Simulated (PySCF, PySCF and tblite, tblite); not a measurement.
# C₃H₈F₂SSi₂: a path driven as a shift of bonds, and NMR exchange, part 2 of 2

PySCF and tblite. Atoms count from 0. Earlier steps stand in the parts before.

## 12. Shieldings, end: B3LYP/pcSseg-1

What the job is given:

```
{"job": {"kind": "nmr", "xc": "B3LYP", "basis": "pcSseg-1", "pop": false}, "charge": 0, "multiplicity": 1}
C      1.628320    -0.769859     0.402364
C      2.412533     0.480741     0.635644
C      1.977008     1.713501     0.467446
Si    -0.079054    -0.588144    -0.388053
F     -0.571551    -2.093356    -0.730563
S     -1.473590     0.199729     1.045170
Si    -3.345482    -0.248614     0.114823
F     -3.313153     0.349728    -1.377647
H      2.220447    -1.436387    -0.230763
H      1.526407    -1.289107     1.361276
H      3.425239     0.314138     0.984170
H      0.974312     1.924385     0.135382
H      2.602526     2.566412     0.668300
H     -0.168514     0.090198    -1.665430
H     -3.542406    -1.669861    -0.061672
H     -4.326866     0.511162     0.852064
```

Output:

```text
coarse grid: 15264 points
cycle   1  E = -1295.9532695418  dE =  7.019e-01  |g| = 8.819e-01  |ddm| = 3.707e+00
cycle   2  E = -1295.7855258175  dE =  1.677e-01  |g| = 1.393e+00  |ddm| = 1.778e+00
cycle   3  E = -1296.0918930415  dE = -3.064e-01  |g| = 1.243e-01  |ddm| = 1.104e+00
cycle   4  E = -1296.0950322102  dE = -3.139e-03  |g| = 3.729e-02  |ddm| = 1.513e-01
cycle   5  E = -1296.0953483268  dE = -3.161e-04  |g| = 5.819e-03  |ddm| = 4.530e-02
cycle   6  E = -1296.0953554282  dE = -7.101e-06  |g| = 2.620e-03  |ddm| = 9.596e-03
final grid: 135408 points
cycle   7  E = -1296.1519430366  dE = -2.246e-05  |g| = 6.836e-03  |ddm| = 1.854e-02
cycle   8  E = -1296.1519281053  dE =  1.493e-05  |g| = 1.069e-02  |ddm| = 1.471e-02
cycle   9  E = -1296.1519536821  dE = -2.558e-05  |g| = 1.210e-03  |ddm| = 9.082e-03
cycle  10  E = -1296.1519540128  dE = -3.307e-07  |g| = 2.524e-04  |ddm| = 1.065e-03
cycle  11  E = -1296.1519540268  dE = -1.403e-08  |g| = 9.649e-05  |ddm| = 2.517e-04
cycle  12  E = -1296.1519540285  dE = -1.693e-09  |g| = 2.677e-05  |ddm| = 8.565e-05
cycle  13  E = -1296.1519540286  dE = -1.251e-10  |g| = 4.566e-06  |ddm| = 2.379e-05
converged SCF energy = -1296.1519540286

GIAO shielding tensors (ppm)
atom      isotropic    diamagn.    paramagn.     s11        s22        s33       span
  0 C      153.013     256.217    -103.204    137.369    146.588    175.082     37.713
  1 C       40.521     254.121    -213.600    -78.926     45.998    154.491    233.416
  2 C       58.330     257.507    -199.177    -52.594     76.594    150.988    203.582
  3 Si     311.235     880.860    -569.625    271.858    316.859    344.989     73.132
  4 F      349.786     471.538    -121.752    321.220    342.069    386.068     64.848
  5 S      644.598    1063.593    -418.995    550.750    597.965    785.079    234.329
  6 Si     333.351     877.941    -544.590    286.027    327.075    386.950    100.924
  7 F      362.025     471.204    -109.178    316.004    358.949    411.122     95.118
  8 H       29.682      31.036      -1.355     25.303     28.867     34.875      9.572
  9 H       29.507      32.159      -2.653     26.121     28.959     33.439      7.317
 10 H       25.758      28.402      -2.643     23.313     26.050     27.912      4.599
 11 H       26.639      35.095      -8.456     23.539     26.205     30.173      6.634
 12 H       26.565      28.417      -1.852     24.501     25.484     29.710      5.208
 13 H       25.887      32.147      -6.261     23.172     24.061     30.427      7.254
 14 H       26.087      28.505      -2.418     22.346     24.542     31.374      9.028
 15 H       26.350      27.701      -1.351     22.213     24.203     32.635     10.422
```

Run time: 24 s. Hardware: 1 thread of Arm Neoverse V2, shared host; peak memory 0.95 GiB.

This run: HOMO -7.56 eV, LUMO -0.63 eV; dipole 1.31 D.

## 13. The path in numbers

What the job is given:

```
{"job": {"smiles": "C=CC[SiH](F)S[SiH2]F", "charge": 0, "mult": 1, "motion": "shift", "what": "1,3-shift of an allyl silane or germane", "atoms": [3, 2, 0], "drives": [{"terms": [["d", [3, 2], 1], ["d", [3, 0], -1]], "neg": true, "n": 14}], "study": "path", "level": {"kind": "nmr", "xc": "B3LYP", "basis": "pcSseg-1"}, "fields": [400, 700, 800], "first": 2, "seed": 363, "refine": {"xc": "PBE0", "basis": "def2-SVP"}, "kind": "path"}, "charge": 0, "multiplicity": 1}
C      2.706205    -1.143396    -0.011145
C      2.592220     0.092522     0.433594
C      1.316329     0.835637     0.668067
Si    -0.256872     0.053237    -0.024600
F     -0.608435    -1.314050     0.763545
S     -1.842184     1.438989     0.420231
Si    -3.570885     0.280107    -0.053846
F     -3.381378    -0.306097    -1.539606
H      1.850046    -1.745638    -0.261412
H      3.668094    -1.610895    -0.135350
H      3.486420     0.652044     0.682319
H      1.421514     1.844939     0.262919
H      1.196451     0.971784     1.748660
H     -0.275424    -0.328140    -1.422331
H     -3.692951    -0.888549     0.788526
H     -4.662972     1.222174    -0.107060
```

Output:

```text
stationary points (kcal/mol above the start)
  n  kind          group   xTB      DFT    lowest mode
  0  minimum      C1       0.00     0.00      29.3
  1  saddle       C1      35.58    42.04    -360.4
  2  minimum      C1       0.17     0.10      22.6

GFN2-xTB energies: T/K, barrier G, reaction G (kcal/mol), k forward, k back (1/s)
 150.00    35.88     0.14   1.64e-40   2.58e-40
 200.00    36.12     0.13   1.42e-27   1.95e-27
 250.00    36.36     0.12   8.54e-20   1.08e-19
 298.15    36.59     0.10   9.39e-15   1.12e-14
 350.00    36.83     0.09   7.29e-11   8.26e-11
 400.00    37.07     0.07   4.67e-08    5.1e-08
 500.00    37.52     0.03   0.000416   0.000429

B3LYP/pcSseg-1 + D3(BJ) energies: T/K, barrier G, reaction G (kcal/mol), k forward, k back (1/s)
 150.00    42.34     0.07    6.4e-50    8.1e-50
 200.00    42.58     0.06   1.24e-34   1.45e-34
 250.00    42.82     0.05   1.93e-25   2.14e-25
 298.15    43.05     0.04   1.73e-19   1.85e-19
 350.00    43.29     0.02   6.77e-15   6.98e-15
 400.00    43.52     0.00   1.38e-11   1.39e-11
 500.00    43.98    -0.03   6.26e-07   6.05e-07
```

Barriers by level (kcal/mol; entropies in cal/(mol K)). Zero-point and thermal terms come from xTB in every row. ΔG‡ leaves symmetry out; the rate counts one path; effective ΔG‡, where given, is the barrier that would give that rate by Eyring's equation alone:

| level | ΔE‡ | with zero-point | ΔH‡ | ΔS‡ | ΔG‡ (298 K) | ΔE of reaction | k at 298 K (1/s) | effective ΔG‡ |
| --- | --- | --- | --- | --- | --- | --- | --- | --- |
| GFN2-xTB | 35.58 | 35.38 | 34.63 | -6.6 | 36.59 | 0.17 | 9.4e-15 | 36.59 |
| B3LYP/pcSseg-1 + D3(BJ) | 42.04 | 41.83 | 41.08 | -6.6 | 43.05 | 0.10 | 1.7e-19 | 43.05 |

Sites that the driver pairs across this motion, and where their lines would merge (no couplings; faster rotations or exchange between molecules can average them sooner):

| nucleus | sites: shielding (ppm) | proton frequency (MHz) | spread (Hz) | coalescence (K) | lines at 298 K |
| --- | --- | --- | --- | --- | --- |
| 13C | C2: 153.5; C2 (end): 58.3 | 800 | 19151 | above 800 | – |
| 13C | C0: 58.7; C0 (end): 153.0 | 800 | 18978 | above 800 | – |
| 19F | F4: 344.3; F4 (end): 349.8 | 800 | 4125 | above 800 | – |
| 1H | H11: 30.11; H11 (end): 26.64 | 800 | 2780 | above 800 | – |
| 1H | H8: 26.36; H8 (end): 29.68 | 800 | 2658 | above 800 | – |
| 1H | H9: 26.48; H9 (end): 29.51 | 800 | 2422 | above 800 | – |
| 1H | H12: 29.45; H12 (end): 26.57 | 800 | 2309 | above 800 | – |
| 19F | F7: 362.9; F7 (end): 362.0 | 800 | 643 | above 800 | – |

Rows that set an atom against itself at the end compare its shielding in the two forms.

## 14. What came out

What follows sums up all 2 parts.

| quantity | value |
| --- | --- |
| barrier (B3LYP/pcSseg-1 + D3(BJ)) | ΔE‡ 42.0, ΔG‡(298 K) 43.0 kcal/mol |
| barrier (GFN2-xTB) | ΔE‡ 35.6 kcal/mol |
| rate at 298 K | 1.7e-19 s⁻¹ |
| end of the path | 0.1 kcal/mol from the start |
| stages that failed or stayed incomplete | 3 |

**Reading.** The barrier is 42.0 kcal/mol at the DFT level (xTB: 35.6); with thermal terms and the count of paths the DFT value gives a rate of 1.7e-19 s⁻¹ at 298 K. An error of 1.4 kcal/mol changes that rate tenfold. It was not proven that each saddle links the two ends. The DFT refinement failed, so xTB geometries stand.
